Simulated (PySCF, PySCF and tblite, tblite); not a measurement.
# C4H5N3S: a path driven as rotation about a bond, and NMR exchange, part 2 of 2

PySCF and tblite. Atoms count from 0. Earlier steps stand in the parts before.

### Step 8. Shieldings: PBE0/pcSseg-1

What the job is given:

```
{"job": {"kind": "nmr", "xc": "PBE0", "basis": "pcSseg-1", "pop": false}, "charge": 0, "multiplicity": 1}
C      2.002512     1.007838    -0.157356
N      1.496334     0.351788     0.791861
C      0.407943    -0.449857     0.669923
S      0.260696    -1.884105     1.630767
N     -1.249323    -2.214081     1.110034
C     -1.681067    -1.294819     0.287739
C     -0.778060    -0.258663    -0.026926
N     -0.988978     0.850179    -0.887282
H      1.678914     0.945449    -1.195269
H      2.821102     1.671772     0.078794
H     -2.673664    -1.393796    -0.120690
H     -1.725735     1.450573    -0.527652
H     -1.273001     0.535073    -1.809784
```

The program printed:

```text
coarse grid: 12256 points
cycle   1  E = -717.1804952070  dE =  1.599e+00  |g| = 4.091e-01  |ddm| = 3.731e+00
cycle   2  E = -717.1515322034  dE =  2.896e-02  |g| = 5.579e-01  |ddm| = 1.051e+00
cycle   3  E = -717.2165886869  dE = -6.506e-02  |g| = 1.250e-01  |ddm| = 5.929e-01
cycle   4  E = -717.2193296257  dE = -2.741e-03  |g| = 6.270e-02  |ddm| = 1.660e-01
cycle   5  E = -717.2202157360  dE = -8.861e-04  |g| = 1.541e-02  |ddm| = 7.256e-02
cycle   6  E = -717.2202600657  dE = -4.433e-05  |g| = 6.878e-03  |ddm| = 1.720e-02
cycle   7  E = -717.2202705886  dE = -1.052e-05  |g| = 1.268e-03  |ddm| = 6.473e-03
cycle   8  E = -717.2202709247  dE = -3.361e-07  |g| = 5.234e-04  |ddm| = 1.849e-03
final grid: 116416 points
cycle   9  E = -717.2634515404  dE = -2.803e-05  |g| = 9.055e-03  |ddm| = 3.281e-02
cycle  10  E = -717.2634321511  dE =  1.939e-05  |g| = 1.264e-02  |ddm| = 2.138e-02
cycle  11  E = -717.2634704667  dE = -3.832e-05  |g| = 1.390e-03  |ddm| = 1.369e-02
cycle  12  E = -717.2634709457  dE = -4.791e-07  |g| = 3.868e-04  |ddm| = 1.594e-03
cycle  13  E = -717.2634709756  dE = -2.991e-08  |g| = 1.506e-04  |ddm| = 4.592e-04
cycle  14  E = -717.2634709794  dE = -3.785e-09  |g| = 7.474e-05  |ddm| = 2.067e-04
cycle  15  E = -717.2634709808  dE = -1.402e-09  |g| = 1.664e-05  |ddm| = 9.223e-05
cycle  16  E = -717.2634709809  dE = -6.435e-11  |g| = 3.643e-06  |ddm| = 1.754e-05
converged SCF energy = -717.2634709809

GIAO shielding tensors (ppm)
atom      isotropic    diamagn.    paramagn.     s11        s22        s33       span
  0 C       26.678     254.614    -227.936    -57.253      3.404    133.882    191.135
  1 N     -102.073     327.601    -429.675   -430.518   -120.817    245.116    675.634
  2 C        5.240     255.706    -250.466    -62.281    -20.530     98.532    160.813
  3 S      134.987    1056.510    -921.523    -84.946    217.626    272.282    357.228
  4 N      -57.551     331.191    -388.742   -300.550   -120.418    248.313    548.863
  5 C       25.262     251.518    -226.256    -54.784     22.235    108.335    163.120
  6 C       58.784     251.481    -192.697     15.502     42.775    118.076    102.574
  7 N      240.562     315.978     -75.416    185.469    251.750    284.467     98.999
  8 H       23.483      31.656      -8.173     19.428     23.388     27.631      8.203
  9 H       24.030      28.448      -4.418     22.455     24.288     25.347      2.892
 10 H       23.453      29.468      -6.015     20.762     24.187     25.410      4.648
 11 H       29.695      31.202      -1.508     23.157     25.700     40.227     17.070
 12 H       29.734      31.640      -1.907     23.027     26.224     39.950     16.923
```

Run time: 15 s. Hardware: 1 thread of Arm Neoverse V2, shared host; peak memory 0.77 GiB.

This run: HOMO -6.72 eV, LUMO -1.61 eV; dipole 3.70 D.

### Step 9. Shieldings, end: PBE0/pcSseg-1

What the job is given:

```
{"job": {"kind": "nmr", "xc": "PBE0", "basis": "pcSseg-1", "pop": false}, "charge": 0, "multiplicity": 1}
C      2.146055     1.066160     0.265746
N      1.573867     0.319562     1.106575
C      0.443960    -0.402590     0.916848
S      0.236536    -1.846133     1.879394
N     -1.233849    -2.177088     1.274251
C     -1.623380    -1.260330     0.429325
C     -0.712369    -0.212241     0.161727
N     -1.025544     0.877757    -0.615806
H      1.851424     1.203890    -0.777747
H      3.026262     1.597528     0.594465
H     -2.589753    -1.359686    -0.036001
H     -1.820800     0.774629    -1.222496
H     -0.274750     1.438192    -0.977321
```

The program printed:

```text
coarse grid: 12256 points
cycle   1  E = -717.1816848137  dE =  1.643e+00  |g| = 3.944e-01  |ddm| = 3.758e+00
cycle   2  E = -717.1496938751  dE =  3.199e-02  |g| = 5.622e-01  |ddm| = 9.998e-01
cycle   3  E = -717.2167991896  dE = -6.711e-02  |g| = 1.229e-01  |ddm| = 5.922e-01
cycle   4  E = -717.2196889821  dE = -2.890e-03  |g| = 5.966e-02  |ddm| = 1.661e-01
cycle   5  E = -717.2204853006  dE = -7.963e-04  |g| = 1.747e-02  |ddm| = 7.036e-02
cycle   6  E = -717.2205443962  dE = -5.910e-05  |g| = 6.198e-03  |ddm| = 1.647e-02
cycle   7  E = -717.2205532871  dE = -8.891e-06  |g| = 1.669e-03  |ddm| = 6.384e-03
final grid: 116416 points
cycle   8  E = -717.2640925380  dE = -2.381e-05  |g| = 9.735e-03  |ddm| = 3.147e-02
cycle   9  E = -717.2640631888  dE =  2.935e-05  |g| = 1.434e-02  |ddm| = 2.299e-02
cycle  10  E = -717.2641136311  dE = -5.044e-05  |g| = 2.170e-03  |ddm| = 1.621e-02
cycle  11  E = -717.2641149696  dE = -1.338e-06  |g| = 3.552e-04  |ddm| = 2.737e-03
cycle  12  E = -717.2641149922  dE = -2.259e-08  |g| = 2.128e-04  |ddm| = 5.532e-04
cycle  13  E = -717.2641150016  dE = -9.421e-09  |g| = 7.084e-05  |ddm| = 2.232e-04
cycle  14  E = -717.2641150027  dE = -1.102e-09  |g| = 1.705e-05  |ddm| = 7.691e-05
cycle  15  E = -717.2641150027  dE = -5.707e-11  |g| = 8.148e-06  |ddm| = 2.382e-05
converged SCF energy = -717.2641150027

GIAO shielding tensors (ppm)
atom      isotropic    diamagn.    paramagn.     s11        s22        s33       span
  0 C       41.667     256.084    -214.417    -47.243     37.392    134.852    182.095
  1 N     -118.685     327.192    -445.877   -484.061   -141.143    269.150    753.211
  2 C       29.208     254.746    -225.538    -15.845      9.122     94.346    110.191
  3 S      123.822    1056.231    -932.409   -122.525    199.407    294.585    417.110
  4 N      -79.875     330.472    -410.346   -330.725   -149.925    241.026    571.751
  5 C       35.157     250.358    -215.201    -38.171     39.904    103.736    141.907
  6 C       54.372     252.982    -198.610      9.501     22.763    130.851    121.350
  7 N      205.422     320.438    -115.016    148.783    188.865    278.616    129.833
  8 H       24.174      33.253      -9.079     21.029     23.982     27.511      6.483
  9 H       24.279      28.573      -4.294     22.157     24.728     25.953      3.796
 10 H       23.825      29.259      -5.434     20.810     24.797     25.868      5.057
 11 H       27.882      32.238      -4.355     20.721     26.775     36.151     15.430
 12 H       27.792      34.436      -6.644     17.914     29.090     36.371     18.457
```

Wall time 15 s (1 thread of Arm Neoverse V2, shared host); peak memory 0.76 GiB.

Key values: HOMO -6.10 eV, LUMO -1.64 eV; dipole 4.74 D.

### Step 10. Single-point energy, saddle of leg 1: PBE0/pcSseg-1

What the job is given:

```
{"job": {"kind": "sp", "xc": "PBE0", "basis": "pcSseg-1", "pop": false}, "charge": 0, "multiplicity": 1}
C      2.111337     0.971966    -0.138570
N      1.454715     0.448258     0.798408
C      0.400146    -0.395810     0.656289
S      0.290911    -1.846486     1.596686
N     -1.209334    -2.208425     1.066391
C     -1.666670    -1.287016     0.263861
C     -0.795040    -0.220293    -0.033412
N     -1.152039     0.861454    -0.872238
H      1.981453     0.745433    -1.199091
H      2.880816     1.682505     0.124575
H     -2.653500    -1.391173    -0.150192
H     -0.593020     0.888647    -1.718081
H     -1.049775     1.750940    -0.394627
```

The program printed:

```text
coarse grid: 12256 points
cycle   1  E = -717.1718353647  dE =  1.610e+00  |g| = 4.313e-01  |ddm| = 3.714e+00
cycle   2  E = -717.1187754255  dE =  5.306e-02  |g| = 6.488e-01  |ddm| = 1.120e+00
cycle   3  E = -717.2129970115  dE = -9.422e-02  |g| = 1.331e-01  |ddm| = 7.195e-01
cycle   4  E = -717.2161682950  dE = -3.171e-03  |g| = 7.114e-02  |ddm| = 1.792e-01
cycle   5  E = -717.2172726476  dE = -1.104e-03  |g| = 1.772e-02  |ddm| = 7.605e-02
cycle   6  E = -717.2173343875  dE = -6.174e-05  |g| = 6.541e-03  |ddm| = 1.706e-02
cycle   7  E = -717.2173439003  dE = -9.513e-06  |g| = 1.256e-03  |ddm| = 6.559e-03
final grid: 116416 points
cycle   8  E = -717.2607098165  dE = -2.640e-05  |g| = 9.059e-03  |ddm| = 3.331e-02
cycle   9  E = -717.2606862548  dE =  2.356e-05  |g| = 1.305e-02  |ddm| = 2.219e-02
cycle  10  E = -717.2607286057  dE = -4.235e-05  |g| = 1.688e-03  |ddm| = 1.493e-02
cycle  11  E = -717.2607293708  dE = -7.650e-07  |g| = 3.129e-04  |ddm| = 2.003e-03
cycle  12  E = -717.2607293899  dE = -1.917e-08  |g| = 1.470e-04  |ddm| = 3.666e-04
cycle  13  E = -717.2607293939  dE = -3.956e-09  |g| = 5.508e-05  |ddm| = 1.279e-04
cycle  14  E = -717.2607293946  dE = -6.839e-10  |g| = 1.739e-05  |ddm| = 6.291e-05
converged SCF energy = -717.2607293946
```

It took 7.3 s on 1 thread of Arm Neoverse V2, shared host; peak memory 0.61 GiB.

This run: HOMO -6.79 eV, LUMO -1.79 eV; dipole 4.40 D.

### Step 11. Barriers, rates and exchange

What the job is given:

```
{"job": {"smiles": "C=Nc1sncc1N", "charge": 0, "mult": 1, "motion": "rotation", "what": "aryl amine", "atoms": [6, 7], "drives": [{"terms": [["t", [5, 6, 7, 11], 0.25], ["t", [5, 6, 7, 12], 0.25], ["t", [2, 6, 7, 11], 0.25], ["t", [2, 6, 7, 12], 0.25]], "by": 180, "n": 12}], "flip": [6, 7], "study": "path", "level": {"kind": "nmr", "xc": "PBE0", "basis": "pcSseg-1"}, "fields": [80, 600, 700], "first": 0, "seed": 983, "kind": "path"}, "charge": 0, "multiplicity": 1}
C      2.158359     0.907612     0.015682
N      1.633088     0.265107     0.968551
C      0.482320    -0.445309     0.881059
S      0.250628    -1.838757     1.900392
N     -1.271724    -2.097984     1.389508
C     -1.654337    -1.189237     0.532943
C     -0.699015    -0.209503     0.181861
N     -0.918667     0.803665    -0.732681
H      1.808939     0.897814    -1.018180
H      3.043739     1.485034     0.236338
H     -2.648826    -1.245676     0.123557
H     -0.300434     1.597799    -0.638222
H     -1.888456     1.069922    -0.826019
```

The program printed:

```text
stationary points (kcal/mol above the start)
  n  kind          group   xTB      DFT    lowest mode
  0  minimum      C1       0.00     0.00     124.7
  1  saddle       C1       7.35     4.05    -307.1
  2  saddle       C1       6.36     2.38    -266.1
  3  minimum      C1       1.81     1.99      76.5

GFN2-xTB energies: T/K, barrier G, reaction G (kcal/mol), k forward, k back (1/s)
 150.00     5.86     1.15   9.76e+03    4.7e+05
 200.00     5.86     1.11   1.86e+06   3.06e+07
 250.00     5.88     1.07   4.49e+07   3.83e+08
 298.15     5.92     1.01   3.57e+08   1.97e+09
 350.00     5.98     0.95   1.77e+09   6.97e+09
 400.00     6.05     0.89    5.6e+09   1.72e+10
 500.00     6.24     0.77   2.82e+10   6.11e+10

PBE0/pcSseg-1 + D3(BJ) energies: T/K, barrier G, reaction G (kcal/mol), k forward, k back (1/s)
 150.00     1.88     1.33   5.71e+09   4.93e+11
 200.00     1.89     1.29   3.71e+10   9.48e+11
 250.00     1.91     1.24   1.17e+11   1.43e+12
 298.15     1.95     1.19   2.51e+11   1.87e+12
 350.00     2.00     1.13   4.56e+11   2.31e+12
 400.00     2.08     1.07   7.05e+11    2.7e+12
 500.00     2.26     0.94   1.31e+12   3.37e+12
```

Barriers by level (kcal/mol; entropies in cal/(mol K)). Zero-point and thermal terms come from xTB in every row. ΔG‡ leaves symmetry out; the rate counts one path and all 2 saddles; effective ΔG‡, where given, is the barrier that would give that rate by Eyring's equation alone:

| level | ΔE‡ | with zero-point | ΔH‡ | ΔS‡ | ΔG‡ (298 K) | ΔE of reaction | k at 298 K (1/s) | effective ΔG‡ |
| --- | --- | --- | --- | --- | --- | --- | --- | --- |
| GFN2-xTB | 6.35 | 5.89 | 5.70 | -0.7 | 5.92 | 1.81 | 3.6e+08 | 5.79 |
| PBE0/pcSseg-1 + D3(BJ) | 2.38 | 1.92 | 1.72 | -0.7 | 1.95 | 1.99 | 2.5e+11 | 1.90 |

Sites that the driver pairs across this motion, and where their lines would merge (no couplings; faster rotations or exchange between molecules can average them sooner):

| nucleus | sites: shielding (ppm) | proton frequency (MHz) | spread (Hz) | coalescence (K) | lines at 298 K |
| --- | --- | --- | --- | --- | --- |
| $^{13}$C | C0: 36.2; C0 (end): 41.7 | 700 | 967 | below 40 | – |
| $^{1}$H | H12: 28.55; H12 (end): 27.79 | 700 | 527 | below 40 | – |
| $^{13}$C | C2: 27.1; C2 (end): 29.2 | 700 | 379 | below 40 | – |
| $^{15}$N | N4: -74.8; N4 (end): -79.9 | 700 | 361 | below 40 | – |
| $^{15}$N | N1: -123.5; N1 (end): -118.7 | 700 | 339 | below 40 | – |
| $^{15}$N | N7: 209.1; N7 (end): 205.4 | 700 | 260 | below 40 | – |
| $^{1}$H | H11: 28.10; H11 (end): 27.88 | 700 | 154 | below 40 | – |
| $^{1}$H | H9: 24.07; H9 (end): 24.28 | 700 | 146 | below 40 | – |

Rows that set an atom against itself at the end compare its shielding in the two forms.

### Step 12. What came out

What follows sums up all 2 parts.

| quantity | value |
| --- | --- |
| barrier (PBE0/pcSseg-1 + D3(BJ)) | ΔE‡ 2.4, ΔG‡(298 K) 1.9 kcal/mol |
| barrier (GFN2-xTB) | ΔE‡ 6.3 kcal/mol |
| rate at 298 K | 2.5e+11 s⁻¹ |
| end of the path | 2.0 kcal/mol from the start |

DFT puts the top 2.4 kcal/mol above the start (xTB: 6.3); the rate from the DFT barrier is 2.5e+11 s⁻¹ at 298 K. An error of 1.4 kcal/mol changes that rate tenfold.
